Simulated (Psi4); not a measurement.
**ACPF/def2-SVP (core potential) run of CdH2 (SMILES [H][Cd][H])**

Aim: the energy change on altering one bond length of CdH2 at ACPF/def2-SVP (core potential), from 2 runs. 

Program for the calculation: Psi4 1.11.

2 further runs of the same task are left out: 1 that didn't finish, 1 set aside as unsound or not needed.

## 1. The structure to begin with

CdH2 has 3 atoms, charge 0, and is taken as a singlet. SMILES: `[H][Cd][H]`. Geometry: a GFN2-xTB relaxation, a rough one for these elements and not checked as a minimum.

Bond lengths: Cd1–H2 1.657 Å, Cd1–H3 1.658 Å. Angles: H2–Cd1–H3 180.0°.

## 2. A single-point energy at ACPF/def2-SVP (core potential)

Input file cdh2.xyz:

```xyz
3
CdH2
Cd     0.000260     0.000150     0.000510
H     -0.017450    -0.021530     1.657160
H      0.017190     0.021380    -1.657670
```

Input file run.py:

```python
import psi4

psi4.set_memory('1600 MB')
psi4.set_num_threads(1)
psi4.set_output_file('output.dat', False)

with open('cdh2.xyz') as f:
    atoms = ''.join(f.readlines()[2:])
molecule = psi4.geometry('0 1\n' + atoms + 'symmetry c1')

options = {'basis': 'def2-SVP', 'reference': 'rhf', 'scf_type': 'pk', 'num_frozen_docc': 0}
psi4.set_options(options)

result = psi4.energy("acpf")
print('E =', round(result, 9))
```

Run with:

```bash
$ python run.py
```

output.dat:

```text
[...]
    !!!  WARNING: ECP capability is in beta. Please check occupations closely.  !!!
[...]
  Running in c1 symmetry.
[...]
  Nuclear repulsion =   12.928998111972913
[...]
  Multiplicity = 1
[...]
  Nalpha       = 11
  Nbeta        = 11
[...]
    Number of basis functions: 41
[...]
   @RHF iter   1:  -167.93193268787567   -9.47370e-01   2.90381e-03 DIIS/ADIIS
[...]
   @RHF iter   9:  -167.94806407444497   -5.68434e-13   5.08740e-09 DIIS
[...]
    Orbital Energies [Eh]
    ---------------------
    Doubly Occupied:
       1A     -4.839015     2A     -3.200953     3A     -3.200953
       4A     -3.196868     5A     -0.772978     6A     -0.757456
       7A     -0.757456     8A     -0.750674     9A     -0.750674
      10A     -0.438721    11A     -0.387395
[...]
  @RHF Final Energy:  -167.94806407444497
   => Energetics <=
    Nuclear Repulsion Energy =             12.9289981119729127
    One-Electron Energy =                -323.6478429611393040
    Two-Electron Energy =                 142.7707807747214019
    Total Energy =                       -167.9480640744449715
[...]
 Multipole Moments:
 ------------------------------------------------------------------------------------
     Multipole            Electronic (a.u.)      Nuclear  (a.u.)        Total (a.u.)
 ------------------------------------------------------------------------------------
 L = 1.  Multiply by 2.5417464519 to convert [e a0] to [Debye]
 Dipole X            :         -0.0020424            0.0013761           -0.0006663
 Dipole Y            :          0.0037448           -0.0023383            0.0014065
 Dipole Z            :          0.0000000            0.0000000            0.0000000
 Magnitude           :                                                    0.0015563
[...]
      * SCS-MP2 total energy:                 -168.303852826489
[...]
      * MP2 total energy:                     -168.339247186353
[...]
```

Standard output:

```text
E = -168.336790438
```

Run time: 2.5 s. Hardware: 1 thread of AMD EPYC 7B13 (Zen 3), shared host; peak memory 0.21 GiB.

## 3. The distorted shape, same level

Input file job.inp:

```
memory 1600 MB

molecule system {
  Cd    -0.003126    -0.004096     0.332163
  H     -0.020836    -0.025776     1.988813
  H      0.017190     0.021380    -1.657670
  units angstrom
  symmetry c1
}

set reference rhf
set scf_type pk
set num_frozen_docc 0

result = energy('acpf/def2-SVP')
print_variables()
```

Run with:

```bash
$ psi4 -n 1 job.inp job.out
```

job.out:

```text
[...]
    !!!  WARNING: ECP capability is in beta. Please check occupations closely.  !!!
[...]
  Running in c1 symmetry.
[...]
  Nuclear repulsion =   11.850806784624394
[...]
  Multiplicity = 1
[...]
  Nalpha       = 11
  Nbeta        = 11
[...]
    Number of basis functions: 41
[...]
   @RHF iter   1:  -167.91698236125009   -1.00494e+00   2.97072e-03 DIIS/ADIIS
[...]
   @RHF iter   9:  -167.93639880813362   -1.06866e-11   7.19438e-09 DIIS
[...]
    Orbital Energies [Eh]
    ---------------------
    Doubly Occupied:
       1A     -4.847309     2A     -3.210755     3A     -3.210755
       4A     -3.204614     5A     -0.771920     6A     -0.767734
       7A     -0.767734     8A     -0.759309     9A     -0.759309
      10A     -0.436872    11A     -0.367035
[...]
  @RHF Final Energy:  -167.93639880813362
   => Energetics <=
    Nuclear Repulsion Energy =             11.8508067846243943
    One-Electron Energy =                -321.3677223934121230
    Two-Electron Energy =                 141.5805168006540953
    Total Energy =                       -167.9363988081336174
[...]
 Multipole Moments:
 ------------------------------------------------------------------------------------
     Multipole            Electronic (a.u.)      Nuclear  (a.u.)        Total (a.u.)
 ------------------------------------------------------------------------------------
 L = 1.  Multiply by 2.5417464519 to convert [e a0] to [Debye]
 Dipole X            :          0.0109605           -0.0063788            0.0045817
 Dipole Y            :          0.8518227           -0.5092032            0.3426195
 Dipole Z            :          0.0000000           -0.0000000            0.0000000
 Magnitude           :                                                    0.3426501
[...]
      * SCS-MP2 total energy:                 -168.287368561244
[...]
      * MP2 total energy:                     -168.321604770696
[...]
```

Wall time 2.6 s (1 thread of AMD EPYC 7B13 (Zen 3), shared host); peak memory 0.21 GiB.

## 4. Outcome

Level: ACPF/def2-SVP (core potential).

| quantity | value |
| --- | --- |
| first shape: total energy | -168.33679 Eh |
| first shape: HOMO energy (Hartree–Fock orbitals) | -10.54 eV |
| first shape: LUMO energy (Hartree–Fock orbitals) | 1.46 eV |
| first shape: HOMO–LUMO gap (Hartree–Fock orbitals) | 12.00 eV |
| first shape: correlation energy | -388.7 mEh |
| distorted shape: total energy | -168.32242 Eh |
| distorted shape: HOMO energy (Hartree–Fock orbitals) | -9.99 eV |
| distorted shape: LUMO energy (Hartree–Fock orbitals) | 1.35 eV |
| distorted shape: HOMO–LUMO gap (Hartree–Fock orbitals) | 11.34 eV |
| distorted shape: correlation energy | -386.0 mEh |
| energy change with the Cd1–H3 bond stretched from 1.658 to 1.990 Å | 0.391 eV |

What this shows: With the Cd1–H3 bond stretched from 1.658 to 1.990 Å the energy rises by 0.39 eV (9.0 kcal/mol). The first shape isn't relaxed at this level, so the change isn't measured from a minimum.
